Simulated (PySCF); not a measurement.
# AgI (SMILES [Ag][I]) at 4 levels

Aim: a comparison of 4 runs (HF/STO-3G, HF/def2-SVP, HF/def2-TZVP, HF/def2-TZVPP) of AgI. Input form: a Python script.

The results are computed with PySCF 2.14.0.

## (1) The molecule

The species is AgI (2 atoms), meant as a singlet with charge 0. As SMILES, `[Ag][I]`. Geometry: the measured bond length.

Bond lengths: Ag1–I2 2.545 Å.

## (2) The response to a field at HF/STO-3G (run 1)

The input, start.xyz:

```xyz
2

Ag     0.000000     0.000000     0.000000
I      0.000000     0.000000     2.544621
```

The input, calc.py:

```python
import numpy
from pyscf import gto
from pyscf.prop.polarizability import rhf

molecule = gto.M(
    atom='start.xyz',
    charge=0,
    basis='sto-3g',
    max_memory=1860,
    verbose=3,
)

calc0 = molecule.RHF()
calc0.conv_tol = 1e-10
calc0.kernel()
if not calc0.converged:
    calc0 = calc0.newton().run(calc0.mo_coeff, calc0.mo_occ)

etot = calc0.e_tot
print('E = %.10f Eh' % etot)
pol = rhf.Polarizability(calc0)
alpha = pol.polarizability()
print('isotropic polarizability %.4f bohr^3' % (numpy.trace(alpha) / 3))
alpha_w = pol.polarizability_with_freq(freq=0.0774)
beta = pol.hyper_polarizability()
```

Launch:

```console
$ OMP_NUM_THREADS=1 python calc.py
```

What it wrote:

```text
converged SCF energy = -11997.2704265435
E = -11997.2704265435 Eh
isotropic polarizability 39.4073 bohr^3
```

Wall time 78 s (1 thread of Arm Neoverse V1, shared host); peak memory 0.13 GiB.

## (3) The polarisability at HF/def2-SVP (core potential) (run 2)

The input, calc.py:

```python
# AgI
import numpy
from pyscf import gto, scf
from pyscf.prop.polarizability import rhf

system = gto.M(
    atom=[
    ('Ag', (0.000000, 0.000000, 0.000000)),
    ('I', (0.000000, 0.000000, 2.544621)),
],
    basis='def2-svp',
    ecp={'Ag': 'def2-svp', 'I': 'def2-svp'},
    max_memory=1860,
    verbose=3,
    charge=0,
    spin=0,
)

calc0 = scf.RHF(system)
calc0.conv_tol = 1e-10
calc0.kernel()
if not calc0.converged:
    calc0 = calc0.newton().run(calc0.mo_coeff, calc0.mo_occ)

e_final = calc0.e_tot
print(f'total energy: {e_final:.8f} hartree')
pol = rhf.Polarizability(calc0)
alpha = pol.polarizability()
print('isotropic polarizability %.4f bohr^3' % (numpy.trace(alpha) / 3))
alpha_w = pol.polarizability_with_freq(freq=0.0774)
beta = pol.hyper_polarizability()
```

Launch:

```console
$ OMP_NUM_THREADS=1 python calc.py
```

What it wrote:

```text
converged SCF energy = -442.796452043614
total energy: -442.79645204 hartree
isotropic polarizability 45.5837 bohr^3
```

Wall time 9.6 s (1 thread of Arm Neoverse V1, shared host); peak memory 0.12 GiB.

## (4) The polarisability at HF/def2-TZVP (core potential) (run 3)

The input, input.py:

```python
import numpy
from pyscf import gto
from pyscf.prop.polarizability import rhf

mol = gto.Mole()
mol.atom = [
    ('Ag', (0.000000, 0.000000, 0.000000)),
    ('I', (0.000000, 0.000000, 2.544621)),
]
mol.max_memory = 1860
mol.verbose = 3
mol.basis = 'def2-tzvp'
mol.ecp = {'Ag': 'def2-svp', 'I': 'def2-svp'}
mol.build()

mf = mol.RHF()
mf.conv_tol = 1e-10
mf.kernel()
if not mf.converged:
    mf = mf.newton().run(mf.mo_coeff, mf.mo_occ)

energy = mf.e_tot
print('E(%s) = %.9f' % ('HF', energy))
pol = rhf.Polarizability(mf)
alpha = pol.polarizability()
print('isotropic polarizability %.4f bohr^3' % (numpy.trace(alpha) / 3))
alpha_w = pol.polarizability_with_freq(freq=0.0774)
beta = pol.hyper_polarizability()
```

Launch:

```console
$ OMP_NUM_THREADS=1 python input.py
```

What it wrote:

```text
converged SCF energy = -442.838199469636
E(HF) = -442.838199470
isotropic polarizability 53.0188 bohr^3
```

Wall time 63 s (1 thread of Arm Neoverse V1, shared host); peak memory 0.18 GiB.

## (5) The polarisability at HF/def2-TZVPP (core potential) (run 4)

The input, job.py:

```python
import numpy
from pyscf import gto
from pyscf.prop.polarizability import rhf

molecule = gto.M(
    atom='''
Ag     0.000000     0.000000     0.000000
I      0.000000     0.000000     2.544621
''',
    verbose=3,
    ecp={'Ag': 'def2-svp', 'I': 'def2-svp'},
    max_memory=1860,
    basis='def2-tzvpp',
    charge=0,
)

hf = molecule.RHF()
hf.conv_tol = 1e-10
hf.kernel()
if not hf.converged:
    hf = hf.newton().run(hf.mo_coeff, hf.mo_occ)

etot = hf.e_tot
print('E(%s) = %.9f' % ('HF', etot))
pol = rhf.Polarizability(hf)
alpha = pol.polarizability()
print('isotropic polarizability %.4f bohr^3' % (numpy.trace(alpha) / 3))
alpha_w = pol.polarizability_with_freq(freq=0.0774)
beta = pol.hyper_polarizability()
```

Launch:

```console
$ OMP_NUM_THREADS=1 python job.py
```

What it wrote:

```text
converged SCF energy = -442.83892736383
E(HF) = -442.838927364
isotropic polarizability 53.2665 bohr^3
```

Run time: 2 min. Hardware: 1 thread of Arm Neoverse V1, shared host; peak memory 0.26 GiB.

## (6) The series

| run | level | core potential | energy (Eh) | dipole moment (D) | HOMO energy (eV) | LUMO energy (eV) | wall time |
| --- | --- | --- | --- | --- | --- | --- | --- |
| 1 | HF/STO-3G | – | -11997.270427 | 4.60 | -6.46 | 3.63 | 78 s |
| 2 | HF/def2-SVP (core potential) | def2-svp | -442.796452 | 6.72 | -8.83 | -0.48 | 9.6 s |
| 3 | HF/def2-TZVP (core potential) | def2-svp | -442.838199 | 6.74 | -8.90 | -0.49 | 63 s |
| 4 | HF/def2-TZVPP (core potential) | def2-svp | -442.838927 | 6.68 | -8.91 | -0.47 | 2 min |

## (7) Summary of results

| quantity | value |
| --- | --- |
| run 4: total energy | -442.83893 Eh |
| run 4: dipole moment | 6.68 D |
| run 4: HOMO energy | -8.91 eV |
| run 4: LUMO energy | -0.47 eV |
| run 4: HOMO–LUMO gap | 8.44 eV |
| run 4: mean static polarisability | 53.3 bohr³ |
| run 4: mean polarisability at ω = 0.0774 Eh | 57.3 bohr³ |

**Reading.** The dipole moment (its size) runs from 4.60 D (HF/STO-3G) to 6.74 D (HF/def2-TZVP). The two ends differ in basis and core potential. The HOMO–LUMO gap runs from 8.35 eV (HF/def2-SVP) to 10.09 eV (HF/STO-3G). Some runs of one species differ in core potentials or relativity; totals across that change don't compare. In run 1 the basis is minimal, so the values are rough. In run 1 relativity is left out where basis or elements ask for it. All runs together took 4.5 min, the longest 2 min.
